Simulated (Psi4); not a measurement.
# Br2 (SMILES BrBr) at PBE/cc-pVDZ (sweep point 1)

Aim: the vertical ionisation energy of Br2 at PBE/cc-pVDZ (sweep point 1), from 2 runs. 

Program for the calculation: Psi4 1.11.

3 further runs of the same task are left out: 3 that didn't finish.

### 1 The structure to begin with

Br2: 2 atoms, total charge 0, spin state singlet. As SMILES, `BrBr`. Geometry: relaxed at PBE0-D4/def2-TZVP.

Bond lengths: Br1–Br2 2.281 Å.

### 2 The energy at PBE/cc-pVDZ (sweep point 1)

Contents of job.dat:

```
memory 1600 mb

molecule molecule1 {
  Br     0.972980    -0.325390     0.498520
  Br    -0.972980     0.325390    -0.498520
  symmetry c1
}

set globals {
  basis cc-pVDZ
  puream true
  scf_type pk
  dft_radial_points 99
  dft_spherical_points 590
}

result, w = energy('pbe', return_wfn=True)
print_variables()
```

Started as:

```
psi4 -n 1 job.dat job.out
```

job.out (excerpt; [...] marks lines left out):

```text
[...]
  Running in c1 symmetry.
[...]
  Nuclear repulsion =  284.153756845485873
[...]
  Multiplicity = 1
[...]
  Nalpha       = 35
  Nbeta        = 35
[...]
    Number of basis functions: 54
[...]
   @RKS iter   1: -5147.25778487034040   -2.49201e+00   1.46799e-02 DIIS/ADIIS
[...]
   @RKS iter   6: -5147.47255688766563   -3.90457e-07   1.82649e-07 DIIS
[...]
    Orbital Energies [Eh]
    ---------------------
    Doubly Occupied:
       1A   -481.066097     2A   -481.066096     3A    -61.876797
       4A    -61.876797     5A    -55.793460     6A    -55.793459
       7A    -55.787611     8A    -55.787611     9A    -55.787611
      10A    -55.787611    11A     -8.462663    12A     -8.462593
      13A     -6.345459    14A     -6.345378    15A     -6.324933
      16A     -6.324933    17A     -6.324933    18A     -6.324933
      19A     -2.542890    20A     -2.540926    21A     -2.537003
      22A     -2.537003    23A     -2.536453    24A     -2.536453
      25A     -2.521663    26A     -2.521662    27A     -2.521613
      28A     -2.521613    29A     -0.790451    30A     -0.672491
      31A     -0.399446    32A     -0.322627    33A     -0.322627
      34A     -0.245224    35A     -0.245224
[...]
  @RKS Final Energy: -5147.47255688766563
   => Energetics <=
    Nuclear Repulsion Energy =            284.1537568454858729
    One-Electron Energy =               -7728.6484861535182063
    Two-Electron Energy =                2478.8144398148178880
    DFT Exchange-Correlation Energy =    -181.7922673944508460
    Empirical Dispersion Energy =           0.0000000000000000
    VV10 Nonlocal Energy =                  0.0000000000000000
    Total Energy =                      -5147.4725568876656325
[...]
 Multipole Moments:
 ------------------------------------------------------------------------------------
     Multipole            Electronic (a.u.)      Nuclear  (a.u.)        Total (a.u.)
 ------------------------------------------------------------------------------------
 L = 1.  Multiply by 2.5417464519 to convert [e a0] to [Debye]
 Dipole X            :          0.0000000            0.0000000            0.0000000
 Dipole Y            :          0.0000000            0.0000000            0.0000000
 Dipole Z            :          0.0000000            0.0000000            0.0000000
 Magnitude           :                                                    0.0000000
[...]
```

It took 62 s on 1 thread of Intel Xeon at 2.70GHz, shared host; peak memory 0.56 GiB.

### 3 The doublet cation

Contents of br2.in:

```
memory 1600 mb

molecule molecule1 {
  1 2
  Br     0.972980    -0.325390     0.498520
  Br    -0.972980     0.325390    -0.498520
  symmetry c1
}

set basis cc-pVDZ
set reference uks
set puream true
set scf_type pk
set dft_radial_points 99
set dft_spherical_points 590
set maxiter 150
set level_shift 0.3
set level_shift_cutoff 1e-09
set d_convergence 1e-06

e = energy('pbe')
print_variables()
```

Started as:

```
psi4 -n 1 br2.in br2.out
```

br2.out (excerpt; [...] marks lines left out):

```text
[...]
  Running in c1 symmetry.
[...]
  Nuclear repulsion =  284.153756845485873
[...]
  Multiplicity = 2
[...]
  Nalpha       = 35
  Nbeta        = 34
[...]
    Number of basis functions: 54
[...]
   @UKS iter   1: -5146.96791340046639   -2.20214e+00   1.27246e-02 DIIS/ADIIS/SHIFT
[...]
   @UKS iter   7: -5147.09367050879155   -1.58725e-08   6.49870e-07 DIIS/SHIFT
[...]
   @S^2 Observed:                7.507713957E-01
[...]
  @UKS Final Energy: -5147.09367050879155
   => Energetics <=
    Nuclear Repulsion Energy =            284.1537568454858729
    One-Electron Energy =               -7707.6125378273927709
    Two-Electron Energy =                2457.8164504087649220
    DFT Exchange-Correlation Energy =    -181.4513399356496564
    Empirical Dispersion Energy =           0.0000000000000000
    VV10 Nonlocal Energy =                  0.0000000000000000
    Total Energy =                      -5147.0936705087915470
[...]
 Multipole Moments:
 ------------------------------------------------------------------------------------
     Multipole            Electronic (a.u.)      Nuclear  (a.u.)        Total (a.u.)
 ------------------------------------------------------------------------------------
 L = 1.  Multiply by 2.5417464519 to convert [e a0] to [Debye]
 Dipole X            :         -0.0000000            0.0000000           -0.0000000
 Dipole Y            :          0.0000000            0.0000000            0.0000000
 Dipole Z            :         -0.0000000            0.0000000           -0.0000000
 Magnitude           :                                                    0.0000000
[...]
```

It took 47 s on 1 thread of Intel Xeon at 2.70GHz, shared host; peak memory 0.56 GiB.

### 4 Outcome

At PBE/cc-pVDZ (sweep point 1):

| quantity | value |
| --- | --- |
| singlet Br2: total energy | -5147.47256 Eh |
| singlet Br2: dipole moment | 0.00 D |
| singlet Br2: HOMO energy | -6.67 eV |
| singlet Br2: LUMO energy | -4.38 eV |
| singlet Br2: HOMO–LUMO gap | 2.29 eV |
| doublet cation: total energy | -5147.09367 Eh |
| doublet cation: HOMO energy (highest over α and β) | -13.89 eV |
| doublet cation: ⟨S²⟩ | 0.751 |
| vertical ionisation energy (to the doublet cation) | 10.310 eV |

In words: Removing an electron at fixed nuclei costs 10.31 eV (995 kJ/mol). The negative HOMO energy of the first species, 6.67 eV, lies 3.64 eV below that difference.
